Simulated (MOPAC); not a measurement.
# Si2H5BrO (SMILES O[SiH2][SiH2]Br): a chain of runs, part 2 of 4

MOPAC 23.2.5. Earlier steps stand in the parts before.

### Step 4. Energy and one-electron properties at PM7 (run 3)

Input file calc.mop:

```
PM7 PRTINT LOCALIZE SUPER 1SCF THREADS=1 AUX(PRECISION=6)
BrH5OSi2

O     -0.192703 1     0.905878 1    -1.711533 1
Si     0.508799 1     0.782632 1    -0.285778 1
Si    -0.038937 1    -1.065858 1     0.808512 1
Br    -2.222066 1    -1.086010 1     1.103418 1
H     -1.112065 1     1.060034 1    -1.936929 1
H      0.206692 1     1.933094 1     0.576297 1
H      1.950678 1     0.806269 1    -0.554034 1
H      0.366607 1    -2.252759 1     0.049954 1
H      0.639493 1    -1.120083 1     2.106286 1
```

Run with:

```bash
$ mopac calc.mop
```

calc.out:

```text
MOPAC v23.2.5
PM7 CALCULATION RESULTS

 *  PM7        - The PM7 Hamiltonian to be used
 *  1SCF       - DO 1 SCF AND THEN STOP
 *  THREADS=1  - MULTI-THREADING NOT USED
 *  PRTINT     - INTERATOMIC DISTANCES TO BE PRINTED
 *  AUX        - OUTPUT AUXILIARY INFORMATION
 *  SUPER      - PRINT SUPERDELOCALIZABILITIES
 *  LOCALIZE   - LOCALIZED ORBITALS TO BE PRINTED
PM7 PRTINT LOCALIZE SUPER 1SCF THREADS=1 AUX(PRECISION=6)
 BrH5OSi2

   ATOM   CHEMICAL          X               Y               Z
  NUMBER   SYMBOL      (ANGSTROMS)     (ANGSTROMS)     (ANGSTROMS)

     1       O         -0.19270300  *   0.90587800  *  -1.71153300  *
     2      Si          0.50879900  *   0.78263200  *  -0.28577800  *
     3      Si         -0.03893700  *  -1.06585800  *   0.80851200  *
     4      Br         -2.22206600  *  -1.08601000  *   1.10341800  *
     5       H         -1.11206500  *   1.06003400  *  -1.93692900  *
     6       H          0.20669200  *   1.93309400  *   0.57629700  *
     7       H          1.95067800  *   0.80626900  *  -0.55403400  *
     8       H          0.36660700  *  -2.25275900  *   0.04995400  *
     9       H          0.63949300  *  -1.12008300  *   2.10628600  *

          CARTESIAN COORDINATES

    NO.       ATOM           X           Y           Z

     1         O         -0.1927      0.9059     -1.7115
     2        Si          0.5088      0.7826     -0.2858
     3        Si         -0.0389     -1.0659      0.8085
     4        Br         -2.2221     -1.0860      1.1034
     5         H         -1.1121      1.0600     -1.9369
     6         H          0.2067      1.9331      0.5763
     7         H          1.9507      0.8063     -0.5540
     8         H          0.3666     -2.2528      0.0500
     9         H          0.6395     -1.1201      2.1063

           Empirical Formula: H5 O Si2 Br  =     9 atoms

      MOLECULAR POINT GROUP   :   C1

      RHF CALCULATION, NO. OF DOUBLY OCCUPIED LEVELS = 13

            INTERATOMIC DISTANCES

                  O  1      Si  2      Si  3      Br  4       H  5       H  6
 ------------------------------------------------------------------------------
     O    1   0.000000
    Si    2   1.593760   0.000000
    Si    3   3.203438   2.216845   0.000000
    Br    4   4.001235   3.588776   2.203050   0.000000
     H    5   0.959059   2.330333   3.634345   3.883467   0.000000
     H    6   2.539460   1.469015   3.017941   3.910462   2.969454   0.000000
     H    7   2.437993   1.466811   3.052861   4.872336   3.370043   2.364079
     H    8   3.659597   3.057210   1.465814   3.028583   4.136275   4.221845
     H    9   4.401455   3.059310   1.465409   3.032396   4.916142   3.442393

                  H  7       H  8       H  9
 ------------------------------------------
     H    7   0.000000
     H    8   3.497390   0.000000
     H    9   3.536572   2.363456   0.000000

 -------------------------------------------------------------------------------
 PM7 PRTINT LOCALIZE SUPER 1SCF THREADS=1 AUX(PRECISION=6)
 BrH5OSi2

     1SCF WAS SPECIFIED, SO BFGS WAS NOT USED
     SCF FIELD WAS ACHIEVED

                              PM7 CALCULATION

          FINAL HEAT OF FORMATION =        -96.23966 KCAL/MOL =    -402.66672 KJ/MOL

          COSMO AREA              =        142.91 SQUARE ANGSTROMS
          COSMO VOLUME            =        140.26 CUBIC ANGSTROMS

          IONIZATION POTENTIAL    =         10.206014 EV
          HOMO LUMO ENERGIES (EV) =        -10.206 -0.422
          NO. OF FILLED LEVELS    =         13
          MOLECULAR WEIGHT        =        157.1139         POINT GROUP:  C1

          MOLECULAR DIMENSIONS (Angstroms)

            Atom       Atom       Distance
            H     9    H     5     4.91614
            H     7   Br     4     4.81950
            H     8    H     6     3.79648

          SCF CALCULATIONS        =          1

          WALL-CLOCK TIME         =      0.020 SECONDS
          COMPUTATION TIME        =      0.017 SECONDS

   ATOM   CHEMICAL          X               Y               Z
  NUMBER   SYMBOL      (ANGSTROMS)     (ANGSTROMS)     (ANGSTROMS)

     1       O         -0.19270300  *   0.90587800  *  -1.71153300  *
     2      Si          0.50879900  *   0.78263200  *  -0.28577800  *
     3      Si         -0.03893700  *  -1.06585800  *   0.80851200  *
     4      Br         -2.22206600  *  -1.08601000  *   1.10341800  *
     5       H         -1.11206500  *   1.06003400  *  -1.93692900  *
     6       H          0.20669200  *   1.93309400  *   0.57629700  *
     7       H          1.95067800  *   0.80626900  *  -0.55403400  *
     8       H          0.36660700  *  -2.25275900  *   0.04995400  *
     9       H          0.63949300  *  -1.12008300  *   2.10628600  *

                             CARTESIAN COORDINATES

   1    O       -0.192703000     0.905878000    -1.711533000
   2   Si        0.508799000     0.782632000    -0.285778000
   3   Si       -0.038937000    -1.065858000     0.808512000
   4   Br       -2.222066000    -1.086010000     1.103418000
   5    H       -1.112065000     1.060034000    -1.936929000
   6    H        0.206692000     1.933094000     0.576297000
   7    H        1.950678000     0.806269000    -0.554034000
   8    H        0.366607000    -2.252759000     0.049954000
   9    H        0.639493000    -1.120083000     2.106286000

            INTERATOMIC DISTANCES

                  O  1      Si  2      Si  3      Br  4       H  5       H  6
 ------------------------------------------------------------------------------
     O    1   0.000000
    Si    2   1.593760   0.000000
    Si    3   3.203438   2.216845   0.000000
    Br    4   4.001235   3.588776   2.203050   0.000000
     H    5   0.959059   2.330333   3.634345   3.883467   0.000000
     H    6   2.539460   1.469015   3.017941   3.910462   2.969454   0.000000
     H    7   2.437993   1.466811   3.052861   4.872336   3.370043   2.364079
     H    8   3.659597   3.057210   1.465814   3.028583   4.136275   4.221845
     H    9   4.401455   3.059310   1.465409   3.032396   4.916142   3.442393

                  H  7       H  8       H  9
 ------------------------------------------
     H    7   0.000000
     H    8   3.497390   0.000000
     H    9   3.536572   2.363456   0.000000

           Empirical Formula: H5 O Si2 Br  =     9 atoms

      MOLECULAR POINT GROUP   :   C1

                  EIGENVALUES
 -29.94821 -26.94463 -20.05078 -18.01039 -15.77989 -14.28523 -14.02992 -13.47882
 -12.50898 -12.06366 -11.49065 -10.56452 -10.20601  -0.42187   0.21360   0.97621
   1.87539   2.22774   4.84073   6.10230   8.07249  18.95656  19.31503  20.08868
  20.32877  20.54295  22.25029  22.81707  23.14918  23.33775  24.45093 258.71326
 258.92143 258.92806 259.40755 259.40942

           SUPERDELOCALIZABILITIES

 Mulliken electronegativity:        5.313943
 Parr & Pople absolute hardness:    4.892071
 Schuurmann MO shift alpha:        -5.313943

 Ehomo:                           -10.206014
 Elumo:                            -0.421873

  a   n        Dn(r)        De(r)   q(r) - Z(r)

  O   1    -0.141727    -0.648200    -6.702878
 Si   2    -0.972134    -0.430159    -3.802252
 Si   3    -0.986264    -0.486560    -4.050623
 Br   4    -1.012146    -0.478951    -3.980905

 Total:    -3.112271    -2.043870

  a   n        piS(r)

  O   1    -0.094844
 Si   2    -0.240794
 Si   3    -0.258768
 Br   4    -0.082481

 Total:    -0.676887

  a   n       homo-1         homo         lumo       lumo+1

  O   1     0.009501     5.066139     1.031942     6.139763
 Si   2     0.037377    14.702630    15.893602    40.647594
 Si   3     1.604614    13.306114    57.417253    35.071236
 Br   4     2.882521    13.180896    58.432506    35.410464

              NET ATOMIC CHARGES AND DIPOLE CONTRIBUTIONS

  ATOM NO.   TYPE          CHARGE      No. of ELECS.   s-Pop       p-Pop       d-Pop
    1          O          -0.702908        6.7029     1.69028     5.01262
    2         Si           0.197763        3.8022     0.87587     2.71259     0.21377
    3         Si           0.001138        3.9989     0.88383     2.95302     0.16201
    4         Br          -0.170924        7.1709     1.90586     5.26283     0.00223
    5          H           0.392942        0.6071     0.60706
    6          H           0.065917        0.9341     0.93408
    7          H           0.084353        0.9156     0.91565
    8          H           0.068669        0.9313     0.93133
    9          H           0.063049        0.9370     0.93695
 DIPOLE           X         Y         Z       TOTAL
 POINT-CHG.     2.029     0.428     1.562     2.597
 HYBRID        -1.294     0.018    -1.000     1.635
 SUM            0.736     0.446     0.562     1.028

          ATOMIC ORBITAL ELECTRON POPULATIONS

     Atom    s        px        py        pz      x^2-y^2     xz        z^2       yz        xy
    1  O   1.69028   1.47517   1.89879   1.63866
    2 Si   0.87587   0.98209   1.04759   0.68290   0.03758   0.04017   0.06030   0.06400   0.01173
    3 Si   0.88383   0.75565   1.11171   1.08567   0.04887   0.03926   0.02384   0.02035   0.02968
    4 Br   1.90586   1.35302   1.96051   1.94930   0.00077   0.00058   0.00026   0.00005   0.00057
    5  H   0.60706
    6  H   0.93408
    7  H   0.91565
    8  H   0.93133
    9  H   0.93695

          NUMBER OF ITERATIONS =  11
          LOCALIZATION VALUE =   8.939767067

 NUMBER OF CENTERS  LMO ENERGY     COMPOSITION OF ORBITALS
                                   (AS PERCENT OF THE LMO)

  1    1.0327        -23.48523   BR 4 98.39   SI 3  1.57
  2    1.7954        -22.06463   O  1 68.28   H  5 30.10   SI 2  1.46
  3    1.6207        -21.96674   O  1 74.32   SI 2 25.44
  4    1.0635        -17.48227   O  1 96.93   SI 2  2.65
  5    1.8660        -16.10634   BR 4 63.93   SI 3 35.66
  6    2.0125        -14.92238   SI 3 53.00   H  9 46.48
  7    2.0122        -14.83141   SI 3 53.28   H  8 46.16
  8    2.0157        -14.78522   SI 2 53.24   H  6 46.12
  9    2.0157        -14.65269   SI 2 53.92   H  7 45.32
 10    2.0075        -14.29731   SI 3 51.47   SI 2 48.29
 11    1.0943        -13.23939   O  1 95.53   SI 2  3.39
 12    1.0411        -10.77219   BR 4 97.99   SI 3  1.46
 13    1.0388        -10.75590   BR 4 98.10   SI 3  1.53

                     LOCALIZED ORBITALS

    ROOT NO.    1           2           3           4           5           6

           -23.48523   -22.06463   -21.96674   -17.48227   -16.10634   -14.92238

  S  O   1   0.00271    -0.37968     0.50618     0.66679    -0.00455     0.00267
 PX  O   1  -0.00056     0.71723     0.14330     0.42321     0.00029    -0.00067
 PY  O   1  -0.00198    -0.11666    -0.03677    -0.05221     0.00154    -0.00283
 PZ  O   1   0.00293     0.10294     0.68195    -0.58555    -0.00876     0.00614

  S Si   2  -0.00660     0.00730     0.21771     0.00630     0.01595     0.01634
 PX Si   2   0.00420     0.01842    -0.22841     0.06856    -0.02140     0.01549
 PY Si   2   0.00682    -0.00207     0.03553    -0.00492     0.00722    -0.00256
 PZ Si   2   0.00087    -0.05832    -0.37314    -0.01389    -0.01455     0.03119
 X2 Si   2   0.00325    -0.05088     0.03125    -0.03099     0.00997    -0.01284
 XZ Si   2  -0.00169    -0.08564     0.09491     0.02015    -0.02588     0.00461
 Z2 Si   2  -0.00357     0.02173     0.06391     0.14188    -0.01002     0.02706
 YZ Si   2  -0.00301     0.01608    -0.01519    -0.00338    -0.01740    -0.04393
 XY Si   2   0.00151     0.01407    -0.00841     0.00385     0.03820    -0.00655

  S Si   3   0.01466     0.00805     0.00394     0.00270     0.26824     0.35130
 PX Si   3   0.02838     0.00249    -0.01050     0.00549    -0.52015     0.25845
 PY Si   3  -0.00088     0.01647    -0.00930     0.01574    -0.01006    -0.02002
 PZ Si   3  -0.00353    -0.00630    -0.00027    -0.00439     0.07443     0.57325
 X2 Si   3   0.10292    -0.00194    -0.01142    -0.00135     0.07819     0.01777
 XZ Si   3  -0.02763    -0.00831     0.00429    -0.00477    -0.02117     0.07559
 Z2 Si   3  -0.05761     0.00039     0.01701    -0.00014    -0.04345     0.06858
 YZ Si   3  -0.00044     0.00523    -0.03465     0.00943    -0.00126    -0.00321
 XY Si   3   0.00211     0.00376    -0.00527     0.00704    -0.00066    -0.00143

  S Br   4   0.94623    -0.00043    -0.00119     0.00167     0.23991     0.00036
 PX Br   4  -0.29486    -0.00039    -0.00970     0.00523     0.75545     0.00022
 PY Br   4  -0.00402    -0.00051    -0.00265     0.00087     0.01141     0.00027
 PZ Br   4   0.03981    -0.00058     0.00322    -0.00198    -0.10296     0.00051
 X2 Br   4  -0.00277     0.00057     0.00007     0.00023     0.01540     0.00879
 XZ Br   4   0.00078     0.00063    -0.00128     0.00082    -0.00436     0.00909
 Z2 Br   4   0.00152    -0.00091     0.00039    -0.00015    -0.00860    -0.00489
 YZ Br   4   0.00001     0.00133    -0.00162     0.00098    -0.00025     0.00017
 XY Br   4  -0.00013    -0.00011     0.00085    -0.00039     0.00065    -0.00029

  S  H   5  -0.00186    -0.54860    -0.00962     0.00623     0.00448    -0.00291

  S  H   6   0.00366     0.02693    -0.00647     0.02389    -0.01639    -0.01352

  S  H   7  -0.00474    -0.01955     0.01014    -0.05486     0.00841    -0.01103

  S  H   8  -0.00924     0.00237    -0.01176     0.00808     0.00054     0.01825

  S  H   9  -0.00932     0.00222     0.00556    -0.00407     0.00098     0.68175

    ROOT NO.    7           8           9          10          11          12

           -14.83141   -14.78522   -14.65269   -14.29731   -13.23939   -10.77219

  S  O   1  -0.00444    -0.00331    -0.00711    -0.00422    -0.00281    -0.00492
 PX  O   1  -0.00156     0.00485     0.01811     0.00845     0.15195    -0.00055
 PY  O   1   0.00038     0.00044    -0.00258     0.00112     0.96523    -0.00450
 PZ  O   1  -0.00659     0.00010     0.00309     0.00018     0.02359    -0.00803

  S Si   2   0.02771     0.36247     0.35932     0.35847    -0.00698    -0.00784
 PX Si   2  -0.00257    -0.16485     0.61243    -0.17487     0.01617    -0.00526
 PY Si   2  -0.01749     0.50123     0.00404    -0.50672     0.10979     0.04470
 PZ Si   2  -0.02455     0.33327    -0.15343     0.24733    -0.00561    -0.03125
 X2 Si   2  -0.04680    -0.04703     0.08567    -0.03885    -0.02061     0.01723
 XZ Si   2   0.00359    -0.02956    -0.02485    -0.02331    -0.01704    -0.01192
 Z2 Si   2  -0.02915     0.00334    -0.05906    -0.01169    -0.00197    -0.01054
 YZ Si   2  -0.00291     0.08879     0.00193    -0.05728    -0.13441    -0.00283
 XY Si   2   0.00292    -0.02316    -0.00081     0.02109    -0.05238     0.01811

  S Si   3   0.34955     0.02483     0.01687     0.35025     0.02218    -0.00028
 PX Si   3   0.13847    -0.02449     0.02846     0.13390     0.03064    -0.00415
 PY Si   3  -0.52115     0.00934    -0.00917     0.52515     0.06136     0.04538
 PZ Si   3  -0.33072     0.02012    -0.00361    -0.30661    -0.03038    -0.03748
 X2 Si   3  -0.05210    -0.05132     0.01031    -0.03803     0.00411     0.01136
 XZ Si   3  -0.02624     0.00310    -0.02982    -0.01390    -0.00492     0.06429
 Z2 Si   3  -0.00769    -0.03096    -0.00748    -0.00666    -0.01996    -0.00834
 YZ Si   3   0.07261    -0.00447    -0.02587    -0.04558     0.01774     0.01609
 XY Si   3  -0.04155     0.00266     0.04159     0.02307     0.00314    -0.08104

  S Br   4   0.00037    -0.00364     0.00120     0.00086     0.00135    -0.00062
 PX Br   4  -0.00030    -0.01600     0.00753     0.00178     0.01074    -0.09598
 PY Br   4  -0.00067    -0.00014     0.00220    -0.00002    -0.00424     0.77550
 PZ Br   4  -0.00037     0.00123    -0.00201    -0.00026     0.00011    -0.60766
 X2 Br   4   0.00564    -0.00033     0.00014     0.00541    -0.00000    -0.00089
 XZ Br   4  -0.00740    -0.00082     0.00030    -0.00769     0.00052    -0.00523
 Z2 Br   4  -0.00285    -0.00232    -0.00006    -0.00319    -0.00068     0.00135
 YZ Br   4   0.00253    -0.00098    -0.00016    -0.00295     0.00069    -0.00106
 XY Br   4  -0.00918     0.00310    -0.00096     0.01066     0.00040     0.00679

  S  H   5   0.00409     0.01470     0.04227     0.01923     0.00010     0.00496

  S  H   6   0.00755     0.67908     0.01656     0.01314    -0.05844    -0.01277

  S  H   7  -0.01438     0.01751     0.67317     0.01753    -0.01078     0.00455

  S  H   8   0.67941     0.00589    -0.01853     0.02555     0.01446     0.01492

  S  H   9   0.01784    -0.01601    -0.01232     0.02358     0.00016     0.03039

    ROOT NO.   13

           -10.75590

  S  O   1  -0.00035
 PX  O   1  -0.00177
 PY  O   1  -0.00133
 PZ  O   1  -0.00072

  S Si   2  -0.00173
 PX Si   2  -0.00183
 PY Si   2   0.00523
 PZ Si   2  -0.00747
 X2 Si   2   0.00400
 XZ Si   2  -0.01275
 Z2 Si   2   0.00400
 YZ Si   2  -0.00198
 XY Si   2  -0.00395

  S Si   3  -0.00037
 PX Si   3   0.00672
 PY Si   3   0.03710
 PZ Si   3   0.04979
 X2 Si   3  -0.01512
 XZ Si   3  -0.08157
 Z2 Si   3   0.01171
 YZ Si   3   0.01532
 XY Si   3  -0.06457

  S Br   4   0.00011
 PX Br   4   0.09536
 PY Br   4   0.61536
 PZ Br   4   0.77019
 X2 Br   4   0.00061
 XZ Br   4   0.00655
 Z2 Br   4  -0.00182
 YZ Br   4  -0.00046
 XY Br   4   0.00538

  S  H   5   0.00040

  S  H   6  -0.00184

  S  H   7   0.00189

  S  H   8   0.04441

  S  H   9  -0.03680

          BONDING CONTRIBUTION OF EACH M.O.

  0.1254  1.7603  1.5260  0.2247  1.8506  1.9913  1.9896  1.9885  1.9893  1.9565
  0.3066  0.1440  0.1374 -1.8335 -1.7672 -1.5980 -1.8683 -1.9135 -1.7762 -1.7747
 -1.8108 -0.1198 -0.1158 -0.1782 -0.1856 -0.1477 -0.1441 -0.1757 -0.2111 -0.0974
 -0.2676 -0.0024 -0.0014 -0.0014 -0.0000 -0.0001

 *                    *
 * JOB ENDED NORMALLY *
 *                    *

 TOTAL JOB TIME:             0.04 SECONDS

 == MOPAC DONE ==
```

It took 0.06 s on 1 thread of Arm Neoverse N1, shared host.

Atomic charges (e):

```csv
atom,program's own
O1,-0.703
Si2,+0.198
Si3,+0.001
Br4,-0.171
H5,+0.393
H6,+0.066
H7,+0.084
H8,+0.069
H9,+0.063
```

(Part 2 of 4 ends here.)
